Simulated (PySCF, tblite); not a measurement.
# C₇H₁₃B₃: geometry, infrared bands and NMR shifts

Wanted: the infrared bands and NMR shifts of C₇H₁₃B₃ (`BC1=C[C@@H]2CCB[C@H]1[C@H]2B`), by calculation.

The runs use tblite 0.8.0 and PySCF 2.14.0, with density-fitted response routines of our own; the level of theory stands in each step. All values are computed, except where a source is named. Atoms count from 0, in the outputs and in this text.

### 1 The starting structure

23 atoms, charge 0, multiplicity 1; geometry from: force field or distance geometry start.

Bonds of the start (Å): B0–C1 1.57, C1–C2 1.31, C2–C3 1.51, C3–C4 1.47, C4–C5 1.49, C5–B6 1.60, B6–C7 1.58, C7–C8 1.49, C8–B9 1.55, C7–C1 1.52, C8–C3 1.51, B0–H10 1.17, B0–H11 1.17, C2–H12 1.09, C3–H13 1.09, C4–H14 1.12, C4–H15 1.13, C5–H16 1.12, C5–H17 1.10, B6–H18 1.18, C7–H19 1.10, C8–H20 1.11, B9–H21 1.19, B9–H22 1.19.

### 2 Geometry optimisation with GFN2-xTB

What the job is given:

```
{"job": {"kind": "relax", "xc": "GFN2-xTB", "basis": "xTB"}, "charge": 0, "multiplicity": 1}
B      2.830800     0.295600    -0.906700
C      1.351700    -0.167800    -0.654900
C      0.423700    -0.276600    -1.575500
C     -0.909700    -0.388000    -0.876900
C     -1.357800     0.963000    -0.516200
C     -0.531600     1.711800     0.464700
B      0.340100     0.756200     1.399500
C      0.782500    -0.579100     0.690000
C     -0.446800    -1.293800     0.241100
B     -1.507300    -1.665300     1.311500
H      3.041800     0.932900    -1.869900
H      3.647000     0.211800    -0.076300
H      0.570500    -0.266200    -2.659700
H     -1.659700    -0.903500    -1.475100
H     -2.424700     1.070400    -0.188600
H     -1.298600     1.561000    -1.467700
H      0.222600     2.354200    -0.050500
H     -1.130000     2.394200     1.084500
H      0.216300     0.864400     2.569900
H      1.488500    -1.201400     1.268800
H     -0.114700    -2.239000    -0.235700
H     -1.344400    -1.510500     2.479500
H     -2.195100    -2.597300     1.054300
```

Command:

```console
$ OMP_NUM_THREADS=1 python probes_run.py task.json out
```

This one command runs all jobs of the session in turn.

The log of the run:

```text
step      E/eV     max force
  0    -686.53359    3.264
  1    -686.95607    1.907
  2    -687.08830    0.844
  3    -687.17728    0.595
  4    -687.23560    0.397
  5    -687.26193    0.382
  6    -687.28237    0.289
  7    -687.29939    0.360
  8    -687.31784    0.382
  9    -687.33834    0.353
 10    -687.35991    0.347
 11    -687.38086    0.333
 12    -687.40011    0.290
 13    -687.41677    0.249
 14    -687.43250    0.326
 15    -687.44904    0.367
 16    -687.46763    0.334
 17    -687.48784    0.339
 18    -687.50618    0.311
 19    -687.52075    0.255
 20    -687.53276    0.241
 21    -687.54341    0.239
 22    -687.55321    0.195
 23    -687.56222    0.211
 24    -687.57036    0.209
 25    -687.57789    0.172
 26    -687.58430    0.166
 27    -687.58911    0.158
 28    -687.59330    0.152
 29    -687.59761    0.169
 30    -687.60136    0.177
 31    -687.60460    0.116
 32    -687.60713    0.097
 33    -687.60976    0.100
 34    -687.61204    0.113
 35    -687.61424    0.077
 36    -687.61547    0.069
 37    -687.61637    0.062
 38    -687.61735    0.059
 39    -687.61845    0.069
 40    -687.61943    0.061
 41    -687.62019    0.055
 42    -687.62090    0.061
 43    -687.62168    0.060
 44    -687.62255    0.057
 45    -687.62346    0.060
 46    -687.62436    0.080
 47    -687.62522    0.084
 48    -687.62600    0.066
 49    -687.62680    0.058
 50    -687.62781    0.086
 51    -687.62919    0.100
 52    -687.63079    0.077
 53    -687.63227    0.077
 54    -687.63344    0.070
 55    -687.63449    0.074
 56    -687.63566    0.082
 57    -687.63674    0.065
 58    -687.63739    0.074
 59    -687.63824    0.057
 60    -687.63897    0.057
 61    -687.63966    0.063
 62    -687.64035    0.046
 63    -687.64091    0.044
 64    -687.64139    0.041
 65    -687.64189    0.041
 66    -687.64240    0.044
 67    -687.64280    0.039
 68    -687.64311    0.043
 69    -687.64335    0.034
 70    -687.64358    0.029
 71    -687.64382    0.033
 72    -687.64405    0.041
 73    -687.64421    0.031
 74    -687.64433    0.022
 75    -687.64444    0.021
 76    -687.64452    0.027
 77    -687.64460    0.032
 78    -687.64469    0.024
 79    -687.64477    0.021
 80    -687.64486    0.025
 81    -687.64496    0.026
 82    -687.64506    0.031
 83    -687.64518    0.025
 84    -687.64531    0.026
 85    -687.64544    0.028
 86    -687.64557    0.026
 87    -687.64574    0.033
 88    -687.64598    0.030
 89    -687.64626    0.031
 90    -687.64647    0.027
 91    -687.64660    0.027
 92    -687.64670    0.025
 93    -687.64681    0.023
 94    -687.64696    0.025
 95    -687.64714    0.024
 96    -687.64728    0.022
 97    -687.64736    0.022
 98    -687.64745    0.020
 99    -687.64754    0.024
100    -687.64764    0.024
101    -687.64773    0.023
102    -687.64782    0.025
103    -687.64790    0.019
104    -687.64797    0.018
105    -687.64804    0.016
106    -687.64808    0.013
107    -687.64811    0.013
108    -687.64814    0.013
109    -687.64818    0.015
110    -687.64824    0.021
111    -687.64831    0.021
112    -687.64839    0.021
113    -687.64845    0.020
114    -687.64850    0.015
115    -687.64855    0.013
116    -687.64860    0.019
117    -687.64867    0.022
118    -687.64873    0.014
119    -687.64876    0.010
```

Step by step: (not every step is listed)

| step | energy from step 0 (eV) | largest force (eV/Å) |
| --- | --- | --- |
| 0 | 0.0000 | 3.2638 |
| 1 | -0.4225 | 1.9068 |
| 2 | -0.5547 | 0.8444 |
| 3 | -0.6437 | 0.5951 |
| 4 | -0.7020 | 0.3970 |
| 5 | -0.7283 | 0.3820 |
| 6 | -0.7488 | 0.2889 |
| 7 | -0.7658 | 0.3597 |
| 8 | -0.7843 | 0.3816 |
| 18 | -0.9726 | 0.3109 |
| 28 | -1.0597 | 0.1516 |
| 38 | -1.0838 | 0.0590 |
| 48 | -1.0924 | 0.0663 |
| 58 | -1.1038 | 0.0740 |
| 68 | -1.1095 | 0.0435 |
| 78 | -1.1111 | 0.0241 |
| 88 | -1.1124 | 0.0304 |
| 98 | -1.1139 | 0.0204 |
| 108 | -1.1146 | 0.0130 |
| 114 | -1.1149 | 0.0153 |
| 115 | -1.1150 | 0.0129 |
| 116 | -1.1150 | 0.0192 |
| 117 | -1.1151 | 0.0222 |
| 118 | -1.1151 | 0.0144 |
| 119 | -1.1152 | 0.0102 |

Close pairs (by a distance rule), those that changed most:

| bond | before (Å) | after (Å) | change (Å) |
| --- | --- | --- | --- |
| C3–C4 | 1.468 | 1.542 | +0.073 |
| C4–C5 | 1.485 | 1.539 | +0.054 |
| C7–C8 | 1.491 | 1.543 | +0.052 |
| B0–C1 | 1.570 | 1.529 | -0.041 |
| C1–C2 | 1.312 | 1.348 | +0.036 |
| C4–H15 | 1.125 | 1.093 | -0.032 |
| C4–H14 | 1.121 | 1.092 | -0.029 |
| C3–C8 | 1.512 | 1.540 | +0.029 |

The next job starts from the end point, and lists it.

### 3 Vibrational analysis with GFN2-xTB

What the job is given:

```
{"job": {"kind": "ir", "xc": "GFN2-xTB", "basis": "xTB"}, "charge": 0, "multiplicity": 1}
B      2.942875     0.209462    -0.772040
C      1.467413    -0.147827    -0.590350
C      0.504890    -0.088939    -1.532293
C     -0.842147    -0.434034    -0.978711
C     -1.540159     0.845763    -0.476930
C     -0.669217     1.656778     0.498997
B      0.475481     0.862604     1.243782
C      0.801664    -0.581041     0.721670
C     -0.465669    -1.311192     0.229856
B     -1.570344    -1.705572     1.263880
H      3.352276     0.432430    -1.846479
H      3.664698     0.251754     0.147488
H      0.650891     0.217256    -2.555388
H     -1.491937    -0.939537    -1.697912
H     -2.456730     0.536238     0.029082
H     -1.825324     1.464374    -1.332151
H     -0.170531     2.465225    -0.048423
H     -1.320065     2.174240     1.209250
H      1.133532     1.408313     2.045797
H      1.451191    -1.207850     1.330802
H     -0.140115    -2.289918    -0.167394
H     -1.277440    -1.948139     2.369592
H     -2.679986    -1.843403     0.917956
```

The log of the run:

```text
mode    cm-1     km/mol
  1      72.2      2.44
  2     113.5      0.24
  3     118.4      1.25
  4     158.5      0.03
  5     182.1      0.40
  6     206.8      0.61
  7     244.6      0.32
  8     293.6      0.67
  9     340.9      0.43
 10     383.9      0.71
 11     447.6      1.73
 12     507.1      0.71
 13     528.8      5.71
 14     574.8      2.31
 15     641.6      5.60
 16     719.2     16.49
 17     759.1     66.64
 18     785.4     15.45
 19     799.1     16.64
 20     810.2      5.59
 21     822.8    125.12
 22     829.4     31.83
 23     850.8    160.48
 24     856.1      5.67
 25     881.6      7.08
 26     898.1     39.85
 27     921.4     25.28
 28     957.3      4.53
 29    1019.0      8.81
 30    1026.0      1.67
 31    1077.7      3.80
 32    1111.7      0.28
 33    1120.0     28.70
 34    1141.5     15.06
 35    1149.4     11.08
 36    1161.0      6.53
 37    1178.9     61.49
 38    1192.0     69.87
 39    1209.1      5.53
 40    1219.4     38.49
 41    1222.9      7.98
 42    1239.4     84.21
 43    1250.0      7.80
 44    1280.2     17.90
 45    1296.2      6.67
 46    1310.6     10.98
 47    1344.4      6.44
 48    1465.9      8.20
 49    1487.2      3.29
 50    1595.1    123.00
 51    2624.1    111.58
 52    2627.6    229.18
 53    2633.3     64.70
 54    2661.4    126.67
 55    2667.3    151.84
 56    2812.0     48.01
 57    2920.4     19.25
 58    2943.1     51.42
 59    2956.1     65.56
 60    2965.0     38.71
 61    2981.7     48.77
 62    2990.0     73.07
 63    3096.3     45.26
```

Which atoms move in the most intense modes:

| cm⁻¹ | km/mol | atoms |
| --- | --- | --- |
| 823 | 125.1 | H10 29 %, H11 28 %, B0 24 % |
| 851 | 160.5 | H22 21 %, H21 18 %, B9 18 %, C8 13 % |
| 1239 | 84.2 | B0 20 %, H11 13 %, C1 12 %, H10 11 % |
| 1595 | 123.0 | C1 51 %, C2 43 % |
| 2624 | 111.6 | H18 74 %, H10 12 % |
| 2628 | 229.2 | H10 57 %, H11 18 %, H18 17 % |
| 2661 | 126.7 | H11 66 %, H10 22 %, B0 11 % |
| 2667 | 151.8 | H21 63 %, H22 25 %, B9 11 % |

### 4 Nuclear shieldings: PBE0/pcSseg-1

Settings changed since step 3:

```diff
@@ -1,2 +1,2 @@
-{"job": {"kind": "ir", "xc": "GFN2-xTB", "basis": "xTB"}, "charge": 0, "multiplicity": 1}
+{"job": {"kind": "nmr", "xc": "PBE0", "basis": "pcSseg-1"}, "charge": 0, "multiplicity": 1}
 B      2.942875     0.209462    -0.772040
```

With the program's defaults for keys left out, this is: GIAO PBE0/pcSseg-1 NMR shielding, non-relativistic, gas phase.

The log of the run:

```text
coarse grid: 18920 points
cycle   1  E = -348.4384647926  dE =  1.266e+00  |g| = 4.434e-01  |ddm| = 4.282e+00
cycle   2  E = -348.4179127625  dE =  2.055e-02  |g| = 5.457e-01  |ddm| = 1.057e+00
cycle   3  E = -348.4949398917  dE = -7.703e-02  |g| = 9.076e-02  |ddm| = 6.809e-01
cycle   4  E = -348.4964294271  dE = -1.490e-03  |g| = 4.524e-02  |ddm| = 1.153e-01
cycle   5  E = -348.4968961662  dE = -4.667e-04  |g| = 1.513e-02  |ddm| = 5.595e-02
cycle   6  E = -348.4969568579  dE = -6.069e-05  |g| = 3.596e-03  |ddm| = 1.903e-02
cycle   7  E = -348.4969601008  dE = -3.243e-06  |g| = 6.627e-04  |ddm| = 3.781e-03
final grid: 181920 points
cycle   8  E = -348.5535079099  dE = -7.108e-05  |g| = 9.614e-03  |ddm| = 5.512e-02
cycle   9  E = -348.5534901681  dE =  1.774e-05  |g| = 1.296e-02  |ddm| = 2.494e-02
cycle  10  E = -348.5535330497  dE = -4.288e-05  |g| = 1.102e-03  |ddm| = 1.470e-02
cycle  11  E = -348.5535333292  dE = -2.795e-07  |g| = 4.630e-04  |ddm| = 1.571e-03
cycle  12  E = -348.5535333830  dE = -5.377e-08  |g| = 1.344e-04  |ddm| = 5.377e-04
cycle  13  E = -348.5535333871  dE = -4.157e-09  |g| = 4.668e-05  |ddm| = 1.538e-04
cycle  14  E = -348.5535333877  dE = -5.297e-10  |g| = 7.626e-06  |ddm| = 5.390e-05
converged SCF energy = -348.5535333877

GIAO shielding tensors (ppm)
atom      isotropic    diamagn.    paramagn.     s11        s22        s33       span
  0 B       32.043     192.041    -159.999    -20.564    -10.825    127.517    148.080
  1 C       26.195     256.613    -230.417    -83.036      8.455    153.167    236.203
  2 C       -0.494     253.642    -254.136   -101.193    -29.325    129.035    230.228
  3 C      133.098     247.947    -114.849    116.334    131.344    151.616     35.282
  4 C      157.907     245.266     -87.358    142.397    161.089    170.236     27.840
  5 C      165.400     249.618     -84.218    141.936    175.500    178.763     36.828
  6 B       20.272     190.150    -169.878    -50.531    -13.942    125.289    175.819
  7 C      129.698     247.866    -118.169    104.785    110.704    173.603     68.818
  8 C      124.259     249.994    -125.735     99.697    119.862    153.218     53.522
  9 B       10.269     190.766    -180.497    -68.346    -29.509    128.662    197.008
 10 H       24.813      29.413      -4.599     19.211     27.140     28.089      8.878
 11 H       24.924      30.066      -5.142     19.427     27.074     28.272      8.845
 12 H       24.120      33.157      -9.037     22.543     24.405     25.413      2.871
 13 H       28.252      32.416      -4.164     24.785     26.472     33.498      8.713
 14 H       29.907      30.862      -0.954     25.594     28.868     35.260      9.666
 15 H       30.035      30.041      -0.006     24.935     28.501     36.670     11.735
 16 H       30.213      29.565       0.648     26.341     28.389     35.908      9.567
 17 H       30.412      29.096       1.316     24.982     29.089     37.164     12.182
 18 H       24.123      30.529      -6.406     19.537     25.874     26.959      7.422
 19 H       28.024      33.005      -4.981     23.877     26.987     33.207      9.330
 20 H       29.357      31.417      -2.061     23.999     29.881     34.190     10.191
 21 H       23.655      29.520      -5.865     15.769     26.577     28.619     12.850
 22 H       23.403      29.808      -6.405     14.709     26.427     29.074     14.366
```

Wall time 70 s (1 thread of Arm Neoverse V1, shared host); peak memory 1.1 GiB.

Shifts follow as δ = σ(reference) − σ, with reference shieldings (ppm) from runs at the same level and on the same kind of geometry: 1H TMS 31.72, 13C TMS 186.9, 11B BF3·OEt2 100.1. The references are single molecules in the gas phase. Atoms listed in one row are averaged.

| atoms | environment | σ (ppm) | δ (ppm) | δ scaled to CDCl3 |
| --- | --- | --- | --- | --- |
| C2 | alkene CH | -0.5 | 187.4 | 181.0 |
| C1 | fully substituted alkene carbon | 26.2 | 160.7 | 155.0 |
| C8 | sp3 CH bonded to B | 124.3 | 62.7 | 59.2 |
| C7 | allylic sp3 CH bonded to B | 129.7 | 57.2 | 53.9 |
| C3 | allylic sp3 CH | 133.1 | 53.8 | 50.6 |
| C4 | sp3 CH2 in a ring | 157.9 | 29.0 | 26.4 |
| C5 | sp3 CH2 bonded to B | 165.4 | 21.5 | 19.1 |
| H21, H22 | hydrogen on a boron bonded to C | 23.53 | 8.19 | – |
| H12 | hydrogen on an alkene CH | 24.12 | 7.60 | 7.27 |
| H18 | hydrogen on a boron bonded to 2 C, in a 6-membered ring | 24.12 | 7.59 | – |
| H10, H11 | hydrogen on a boron bonded to C | 24.87 | 6.85 | – |
| H19 | hydrogen on an allylic sp3 CH bonded to B | 28.02 | 3.69 | 3.59 |
| H13 | hydrogen on an allylic sp3 CH | 28.25 | 3.47 | 3.37 |
| H20 | hydrogen on an sp3 CH bonded to B | 29.36 | 2.36 | 2.33 |
| H14 | hydrogen on an sp3 CH2 in a ring | 29.91 | 1.81 | 1.81 |
| H15 | hydrogen on an sp3 CH2 in a ring | 30.04 | 1.68 | 1.69 |
| H16 | hydrogen on an sp3 CH2 bonded to B | 30.21 | 1.50 | 1.52 |
| H17 | hydrogen on an sp3 CH2 bonded to B | 30.41 | 1.31 | 1.34 |
| B9 | boron bonded to C, 2 H | 10.3 | 89.8 | – |
| B6 | boron bonded to 2 C, H, in a 6-membered ring | 20.3 | 79.8 | – |
| B0 | boron bonded to C, 2 H | 32.0 | 68.0 | – |

The scaled column applies a straight-line fit of computed shieldings to shifts measured in CDCl3 (root-mean-square error 0.16 ppm for H, 1.9 ppm for C).

The run also stored atomic charges by several schemes (e):

| atoms | Mulliken | IAO | Hirshfeld | ESP fit |
| --- | --- | --- | --- | --- |
| B0 | 0.22 | -0.01 | 0.12 | 0.27 |
| C1 | -0.36 | -0.12 | -0.06 | -0.10 |
| C2 | 0.05 | -0.06 | 0.01 | -0.23 |
| C3 | -0.26 | -0.12 | -0.03 | 0.19 |
| C4 | -0.13 | -0.25 | -0.06 | -0.11 |
| C5 | -0.46 | -0.41 | -0.14 | -0.10 |
| B6 | 0.38 | 0.16 | 0.16 | 0.30 |
| C7 | -0.30 | -0.24 | -0.10 | -0.05 |
| C8 | -0.32 | -0.24 | -0.09 | -0.24 |
| B9 | 0.23 | 0.06 | 0.16 | 0.41 |

Mayer bond orders: B0–C1 1.08, C1–C2 1.68, C2–C3 1.01, C3–C4 0.99, C4–C5 1.02, C5–B6 0.99, B6–C7 0.92, C7–C8 0.99, C8–B9 0.99, C7–C1 0.96, C8–C3 0.98.

Ring of atoms C1, C2, C3, C7, C8: NICS(0) -0.7, NICS(1) -2.2, NICS(1)zz -5.0 ppm (means of both faces).

The two faces differ (NICS(1)zz -2.2 and -7.8 ppm).

Ring of atoms C3, C4, C5, B6, C7, C8: NICS(0) 0.0, NICS(1) -4.4, NICS(1)zz -1.5 ppm (means of both faces; NICS(1) differs between them: -6.9 and -1.9).

The two faces differ (NICS(1)zz -6.5 and 3.4 ppm).

### 5 Outcome

| quantity | value |
| --- | --- |
| strongest single infrared mode (GFN2-xTB) | 2628 cm⁻¹, 229 km/mol |
| zero-point energy (GFN2-xTB) | 113.9 kcal/mol |
| 13C shifts against TMS (PBE0/pcSseg-1) | 187.4, 160.7, 62.7, 57.2, 53.8, 29.0, 21.5 ppm |
| 1H shifts against TMS (PBE0/pcSseg-1, means over atoms taken as alike) | 8.19, 7.60, 7.59, 6.85, 3.69, 3.47, 2.36, 1.81, 1.68, 1.50, 1.31 ppm |
| 11B shifts against BF3·OEt2 (PBE0/pcSseg-1) | 89.8, 79.8, 68.0 ppm |

Over 119 steps the energy fell by 1.115 eV; of the close pairs, C3–C4 changed most, 1.468 to 1.542 Å. All 63 modes are real, so the xTB geometry is a minimum. GFN2-xTB is a fitted tight-binding method: band positions and strengths are rough. Its intensities can rank the bands wrongly.
